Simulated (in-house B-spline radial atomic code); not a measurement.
# Md¹²⁺: density, ELF and screening along the radius

How do the shells of Md¹²⁺ show in real space, and how much do the settings move them?

The numbers are computed with in-house B-spline radial atomic code version 1 (several methods, spin-polarised, as named in each step; spherical all-electron atom at the radial basis limit), except any that are marked as measured or tabulated.

### 1 Starting point

* element: mendelevium (Z = 101)
* charge: +12
* electrons: 89
* configuration: [Xe] 4f14 5d10 5f7 6s2 6p2
* nucleus: point (non-relativistic runs) or finite (X2C runs)

The outer shells:

[Xe] 4f14 5d10 5f7 6s2 6p2
```
[Xe] core
4f [↑↓][↑↓][↑↓][↑↓][↑↓][↑↓][↑↓]
5d [↑↓][↑↓][↑↓][↑↓][↑↓]
5f [↑ ][↑ ][↑ ][↑ ][↑ ][↑ ][↑ ]
6s [↑↓]
6p [↑ ][↑ ][  ]
```

Where spins are not typed, each open shell is filled with up spins first.

### 2 LDA (VWN5), non-rel.

Settings, as recorded:

```ini
Z = 101
electrons = 89.0
configuration = [Xe] 4f14 5d10 5f7 6s2 6p2
hamiltonian = nr
method = lda,vwn
spin_polarised = True
```

Command:

```console
> python run_scf.py task.json out
```

One command runs all members of the session, one after another, from task.json.

Results of the run (chosen fields of its result record, rounded):

```text
{
  "status": "converged",
  "scf [iteration, energy, orbital gradient]": [
    [1, -31913.499383, 2.5],
    [2, -31954.2401858, 1.44],
    [3, -31981.1418488, 0.292],
    [4, -31982.3546025, 0.0807],
    [5, -31982.4077433, 0.0353],
    [6, -31982.4226494, 0.0092],
    [7, -31982.4235579, 0.000358],
    [8, -31982.4235593, 1.15e-05],
    [9, -31982.4235593, 5.88e-07]
  ],
  "energy [hartree]": {"total": -31982.4235593, "kinetic": 31974.8575941, "nuclear": -75200.0250406, "coulomb": 11731.0232028, "xc": -488.279315725},
  "orbitals [hartree, bohr; first row names the columns]": [
    ["name", "occ", "eps", "<r>", "<r^2>", "<1/r>", "r_max", "density_at_nucleus", "spin_orbit_zeta"],
    ["1s up", 1.0, -4487.0639, 0.014968, 0.00029922, 100.39, 0.0099428, 324030.0, "-"],
    ["1s down", 1.0, -4487.0582, 0.014968, 0.00029922, 100.39, 0.0099428, 324030.0, "-"],
    ["2s up", 1.0, -799.75967, 0.062422, 0.0045616, 23.904, 0.053656, 36692.0, "-"],
    ["2s down", 1.0, -799.74773, 0.062421, 0.0045615, 23.905, 0.053655, 36693.0, "-"],
    ["2p up", 3.0, -776.64582, 0.052568, 0.0033396, 23.961, 0.04146, "-", 99.071],
    ["2p down", 3.0, -776.63595, 0.052568, 0.0033395, 23.961, 0.04146, "-", 99.072],
    ["3s up", 1.0, -213.67159, 0.15429, 0.02709, 9.4922, 0.14418, 8639.6, "-"],
    ["3s down", 1.0, -213.60036, 0.15428, 0.027089, 9.4927, 0.14417, 8640.7, "-"],
    ["3p up", 3.0, -202.08984, 0.14594, 0.024588, 9.4657, 0.13478, "-", 22.826],
    ["3p down", 3.0, -202.02238, 0.14593, 0.024586, 9.4664, 0.13477, "-", 22.83],
    ["3d up", 5.0, -180.3724, 0.12595, 0.018432, 9.4291, 0.10457, "-", 3.8762],
    ["3d down", 5.0, -180.31904, 0.12593, 0.018428, 9.4301, 0.10455, "-", 3.8773],
    ["4s up", 1.0, -62.247072, 0.32383, 0.11781, 4.3811, 0.31059, 2411.4, "-"],
    ["4s down", 1.0, -62.202136, 0.3237, 0.1177, 4.3825, 0.31059, 2412.7, "-"],
    ["4p up", 3.0, -56.718149, 0.32162, 0.11702, 4.3126, 0.30637, "-", 6.1694],
    ["4p down", 3.0, -56.671822, 0.32148, 0.1169, 4.314, 0.30638, "-", 6.1727],
    ["4d up", 5.0, -46.341418, 0.31443, 0.11331, 4.1785, 0.2925, "-", 0.96914],
    ["4d down", 5.0, -46.291688, 0.31426, 0.11316, 4.1799, 0.29251, "-", 0.96958],
    ["5s up", 1.0, -19.707111, 0.64468, 0.46337, 2.121, 0.62009, 678.4, "-"],
    ["5s down", 1.0, -19.490263, 0.64352, 0.46177, 2.126, 0.61909, 682.13, "-"],
    ["5p up", 3.0, -17.406464, 0.66403, 0.49345, 2.0394, 0.63335, "-", 1.6496],
    ["5p down", 3.0, -17.185499, 0.66276, 0.49165, 2.0444, 0.63223, "-", 1.6592],
    ["4f up", 7.0, -31.823773, 0.29497, 0.10059, 3.9776, 0.24307, "-", 0.21642],
    ["4f down", 7.0, -31.759632, 0.29479, 0.10043, 3.9787, 0.24317, "-", 0.21649],
    ["5d up", 5.0, -13.276963, 0.71153, 0.57135, 1.8637, 0.66364, "-", 0.22713],
    ["5d down", 5.0, -13.048391, 0.71008, 0.56924, 1.8687, 0.66217, "-", 0.22864],
    ["5f up", 7.0, -8.1677855, 0.83517, 0.80043, 1.5358, 0.73598, "-", 0.035952],
    ["6s up", 1.0, -8.0901084, 1.2551, 1.7406, 1.0494, 1.2184, 184.9, "-"],
    ["6s down", 1.0, -7.8847426, 1.2643, 1.7667, 1.04, 1.2222, 180.94, "-"],
    ["6p up", 2.0, -7.2398161, 1.3238, 1.9394, 0.99092, 1.2811, "-", 0.43354]
  ],
  "sum_r [bohr^k]": {"-1": 744.5547, "1": 36.15209, "2": 26.46506},
  "density_at_nucleus [bohr^-3]": 745268.0,
  "spin_density_at_nucleus [bohr^-3]": -3.51585,
  "mass_velocity [hartree]": -9012.507,
  "darwin [hartree]": 6296.285,
  "radius_at_0.001 [bohr]": 2.509,
  "radius_enclosing_fraction [bohr]": {"0.5": 0.2898, "0.9": 0.9087, "0.99": 1.623},
  "slater [hartree]": {
    "F0(6s up,6s up)": 0.71445,
    "F0(6s up,6s down)": 0.71189,
    "F0(6s up,6p up)": 0.69483,
    "G1(6s up,6p up)": 0.48635,
    "F0(6s down,6s down)": 0.70936,
    "F0(6s down,6p up)": 0.69252,
    "F0(6p up,6p up)": 0.67733,
    "F2(6p up,6p up)": 0.37536
  }
}
```

Wall time 0.45 s (1 thread, shared host).

radius_at_0.001 is where the density falls to 0.001 electrons per bohr³.

Fields along the radius, from the same record (one point in 2):

```csv
r (bohr),4πr²n (1/bohr),ELF,screened charge r·V (e),reduced gradient s,4πr²(n↑−n↓)
0.00258,37.04,0.9983,99.10,0.4269,-0.00004
0.00396,66.14,0.9964,98.12,0.4657,0.0003134
0.00608,102.3,0.9885,96.67,0.5279,0.002295
0.00933,128.6,0.9402,94.59,0.6182,0.01027
0.0143,128.1,0.6440,91.69,0.6754,0.03415
0.0220,125.9,0.3362,87.61,0.4448,0.07899
0.0337,168.2,0.6048,82.07,0.2665,0.09318
0.0517,188.3,0.6442,74.83,0.4011,0.03017
0.0794,167.2,0.3959,65.87,0.2874,0.3444
0.122,188.1,0.6639,55.27,0.3039,1.641
0.187,132.4,0.3463,44.01,0.3003,3.332
0.287,141.7,0.7149,32.78,0.2984,1.355
0.440,57.26,0.2612,23.90,0.4914,2.160
0.675,50.32,0.7125,16.93,0.3381,10.44
1.04,17.72,0.3923,13.21,0.7311,7.702
1.59,3.790,0.4877,12.12,1.464,2.246
2.44,0.1114,0.06067,12.00,8.094,0.07143
3.74,0.00009,0.00001,12.00,132.5,0.00006
```

### 3 PBE, non-rel.

Changes to the settings of step 2:

```diff
@@ -4,3 +4,3 @@
 hamiltonian = nr
-method = lda,vwn
+method = pbe,pbe
 spin_polarised = True
```

Results of the run:

```text
{
  "status": "converged",
  "iterations": 9,
  "energy [hartree]": {"total": -31993.7757111, "kinetic": 31988.3961353, "nuclear": -75214.6812528, "coulomb": 11732.2260284, "xc": -499.71662208},
  "orbitals [hartree, bohr; first row names the columns]": [
    ["name", "occ", "eps", "<r>"],
    ["1s up", 1.0, -4489.4854, 0.014962],
    ["1s down", 1.0, -4489.4802, 0.014962],
    ["2s up", 1.0, -800.07603, 0.062401],
    ["2s down", 1.0, -800.06748, 0.0624],
    ["2p up", 3.0, -776.78434, 0.05256],
    ["2p down", 3.0, -776.77658, 0.05256],
    ["3s up", 1.0, -213.73922, 0.15422],
    ["3s down", 1.0, -213.66389, 0.15422],
    ["3p up", 3.0, -202.10764, 0.14591],
    ["3p down", 3.0, -202.03717, 0.1459],
    ["3d up", 5.0, -180.36748, 0.12593],
    ["3d down", 5.0, -180.31435, 0.12592],
    ["4s up", 1.0, -62.279416, 0.32349],
    ["4s down", 1.0, -62.246829, 0.32338],
    ["4p up", 3.0, -56.729103, 0.32135],
    ["4p down", 3.0, -56.6943, 0.32123],
    ["4d up", 5.0, -46.33382, 0.31424],
    ["4d down", 5.0, -46.293322, 0.3141],
    ["5s up", 1.0, -19.724803, 0.64484],
    ["5s down", 1.0, -19.496901, 0.64342],
    ["5p up", 3.0, -17.417708, 0.66426],
    ["5p down", 3.0, -17.184556, 0.66267],
    ["4f up", 7.0, -31.802358, 0.29486],
    ["4f down", 7.0, -31.741944, 0.29473],
    ["5d up", 5.0, -13.281595, 0.71172],
    ["5d down", 5.0, -13.038334, 0.70977],
    ["5f up", 7.0, -8.1654086, 0.83479],
    ["6s up", 1.0, -8.0743216, 1.2552],
    ["6s down", 1.0, -7.8450943, 1.2659],
    ["6p up", 2.0, -7.2227034, 1.3247]
  ],
  "sum_r [bohr^k]": {"-1": 744.6998, "1": 36.14709, "2": 26.45872}
}
```

It took 0.24 s on 1 thread, shared host.

The record's radial tables, every 4th point:

```csv
r (bohr),4πr²n (1/bohr),ELF,screened charge r·V (e),reduced gradient s,4πr²(n↑−n↓)
0.00258,37.08,0.9983,99.10,0.4269,-0.00004
0.00608,102.3,0.9885,96.67,0.5280,0.002281
0.0143,128.1,0.6437,91.69,0.6757,0.03373
0.0337,168.3,0.6051,82.07,0.2663,0.09185
0.0794,167.1,0.3957,65.87,0.2872,0.3410
0.187,132.3,0.3457,44.01,0.3003,3.328
0.440,57.08,0.2598,23.90,0.4930,2.126
1.04,17.69,0.3911,13.21,0.7328,7.715
2.44,0.1142,0.06319,12.00,7.943,0.07310
```

### 4 Hartree-Fock, non-rel.

Changes to the settings of step 3:

```diff
@@ -4,3 +4,3 @@
 hamiltonian = nr
-method = pbe,pbe
+method = hf
 spin_polarised = True
```

Results of the run:

```text
{
  "status": "converged",
  "iterations": 10,
  "energy [hartree]": {"total": -31989.6902664, "kinetic": 31989.690038, "nuclear": -75215.4948138, "coulomb": 11731.5031784, "exact_exchange": -495.388668983},
  "orbitals [hartree, bohr; first row names the columns]": [
    ["name", "occ", "eps", "<r>"],
    ["1s up", 1.0, -4517.2619, 0.014962],
    ["1s down", 1.0, -4517.2514, 0.014962],
    ["2s up", 1.0, -812.18279, 0.062379],
    ["2s down", 1.0, -812.16427, 0.062377],
    ["2p up", 3.0, -787.71083, 0.052589],
    ["2p down", 3.0, -787.6929, 0.052587],
    ["3s up", 1.0, -219.95124, 0.15406],
    ["3s down", 1.0, -219.80837, 0.15404],
    ["3p up", 3.0, -207.75157, 0.1459],
    ["3p down", 3.0, -207.59764, 0.14588],
    ["3d up", 5.0, -185.23466, 0.12607],
    ["3d down", 5.0, -185.08191, 0.12603],
    ["4s up", 1.0, -65.620209, 0.32219],
    ["4s down", 1.0, -65.553954, 0.32196],
    ["4p up", 3.0, -59.734288, 0.32033],
    ["4p down", 3.0, -59.658691, 0.32008],
    ["4d up", 5.0, -48.801689, 0.31344],
    ["4d down", 5.0, -48.72211, 0.31305],
    ["5s up", 1.0, -21.367634, 0.64496],
    ["5s down", 1.0, -20.872219, 0.64293],
    ["5p up", 3.0, -18.851443, 0.66608],
    ["5p down", 3.0, -18.292079, 0.66374],
    ["4f up", 7.0, -33.546225, 0.29403],
    ["4f down", 7.0, -33.375692, 0.29451],
    ["5d up", 5.0, -14.341244, 0.7137],
    ["5d down", 5.0, -13.633862, 0.71091],
    ["5f up", 7.0, -8.6713724, 0.83148],
    ["6s up", 1.0, -8.4574474, 1.2645],
    ["6s down", 1.0, -7.9877914, 1.2819],
    ["6p up", 2.0, -7.4988767, 1.3325]
  ],
  "sum_r [bohr^k]": {"-1": 744.7079, "1": 36.16385, "2": 26.51347}
}
```

It took 0.41 s on 1 thread, shared host.

Fields along the radius, from the same record (one point in 4):

```csv
r (bohr),4πr²n (1/bohr),ELF,screened charge r·V (e),reduced gradient s,4πr²(n↑−n↓)
0.00259,37.29,0.9983,99.09,0.4270,0.00008
0.00610,102.6,0.9885,96.66,0.5285,0.002482
0.0144,127.9,0.6357,91.63,0.6754,0.03269
0.0338,168.7,0.6078,82.02,0.2664,0.08562
0.0797,167.1,0.3958,65.78,0.2845,0.3333
0.188,131.9,0.3434,43.87,0.2948,3.379
0.442,56.23,0.2519,23.82,0.4901,2.129
1.04,17.61,0.3872,13.21,0.7423,7.687
2.45,0.1146,0.07076,12.00,7.941,0.07034
```

### 5 LDA (PW92), non-rel.

Changes to the settings of step 4:

```diff
@@ -4,3 +4,3 @@
 hamiltonian = nr
-method = hf
+method = lda,pw
 spin_polarised = True
```

Results of the run:

```text
{
  "status": "converged",
  "iterations": 9,
  "energy [hartree]": {"total": -31982.3842557, "kinetic": 31974.8619806, "nuclear": -75200.0270944, "coulomb": 11731.0208479, "xc": -488.23998974},
  "orbitals [hartree, bohr; first row names the columns]": [
    ["name", "occ", "eps", "<r>"],
    ["1s up", 1.0, -4487.0637, 0.014968],
    ["1s down", 1.0, -4487.0581, 0.014968],
    ["2s up", 1.0, -799.7594, 0.062422],
    ["2s down", 1.0, -799.74746, 0.062421],
    ["2p up", 3.0, -776.64556, 0.052568],
    ["2p down", 3.0, -776.63569, 0.052568],
    ["3s up", 1.0, -213.67124, 0.15429],
    ["3s down", 1.0, -213.6, 0.15428],
    ["3p up", 3.0, -202.08949, 0.14594],
    ["3p down", 3.0, -202.02202, 0.14593],
    ["3d up", 5.0, -180.37207, 0.12595],
    ["3d down", 5.0, -180.31869, 0.12593],
    ["4s up", 1.0, -62.246651, 0.32383],
    ["4s down", 1.0, -62.201704, 0.3237],
    ["4p up", 3.0, -56.717729, 0.32162],
    ["4p down", 3.0, -56.671391, 0.32148],
    ["4d up", 5.0, -46.341, 0.31443],
    ["4d down", 5.0, -46.291259, 0.31426],
    ["5s up", 1.0, -19.706643, 0.64468],
    ["5s down", 1.0, -19.489784, 0.64352],
    ["5p up", 3.0, -17.405996, 0.66403],
    ["5p down", 3.0, -17.185024, 0.66276],
    ["4f up", 7.0, -31.823361, 0.29497],
    ["4f down", 7.0, -31.759205, 0.29479],
    ["5d up", 5.0, -13.276491, 0.71153],
    ["5d down", 5.0, -13.047927, 0.71008],
    ["5f up", 7.0, -8.1673094, 0.83517],
    ["6s up", 1.0, -8.0896479, 1.2551],
    ["6s down", 1.0, -7.8845579, 1.2643],
    ["6p up", 2.0, -7.2393641, 1.3238]
  ],
  "sum_r [bohr^k]": {"-1": 744.5547, "1": 36.15217, "2": 26.46529}
}
```

Run time: 0.22 s. Hardware: 1 thread, shared host.

Fields along the radius, from the same record (one point in 4):

```csv
r (bohr),4πr²n (1/bohr),ELF,screened charge r·V (e),reduced gradient s,4πr²(n↑−n↓)
0.00258,37.04,0.9983,99.10,0.4269,-0.00004
0.00608,102.3,0.9885,96.67,0.5279,0.002297
0.0143,128.1,0.6440,91.69,0.6754,0.03415
0.0337,168.2,0.6048,82.07,0.2665,0.09318
0.0794,167.2,0.3959,65.87,0.2874,0.3445
0.187,132.4,0.3463,44.01,0.3003,3.332
0.440,57.26,0.2612,23.90,0.4914,2.160
1.04,17.72,0.3923,13.21,0.7311,7.702
2.44,0.1114,0.06069,12.00,8.093,0.07143
```

### 6 Results

| run | total energy (hartree) | highest level (eV) | radius holding 50 / 90 / 99 % (bohr) | radius at n = 0.001 (bohr) | ELF minima on the full grid (bohr) |
| --- | --- | --- | --- | --- | --- |
| LDA (VWN5), non-rel. | -31982.4236 | -197.01 | 0.290 / 0.909 / 1.62 | 2.51 | 0.022, 0.079, 0.19, 0.44, 1.0 |
| PBE, non-rel. | -31993.7757 | -196.54 | 0.290 / 0.908 / 1.62 | 2.51 | 0.022, 0.079, 0.19, 0.44, 1.0 |
| Hartree-Fock, non-rel. | -31989.6903 | -204.05 | 0.290 / 0.908 / 1.63 | 2.52 | 0.022, 0.080, 0.19, 0.44, 1.0 |
| LDA (PW92), non-rel. | -31982.3843 | -196.99 | 0.290 / 0.909 / 1.62 | 2.51 | 0.022, 0.079, 0.19, 0.44, 1.0 |

**Reading.** In the first run ELF has 5 minima on the grid, which mark the borders between shells. On the record's full grid the screened charge (r times the electrostatic potential) falls from 100.8 near the nucleus to 12.00 at 4.6 bohr; far out it tends to the net charge, 12. The grid is coarse (about 24 % a step), so the places of minima are rough.

Members of this set that are not shown: 1 did not converge; 1 used exact exchange with fractional occupations of an open shell, which is unsound here.
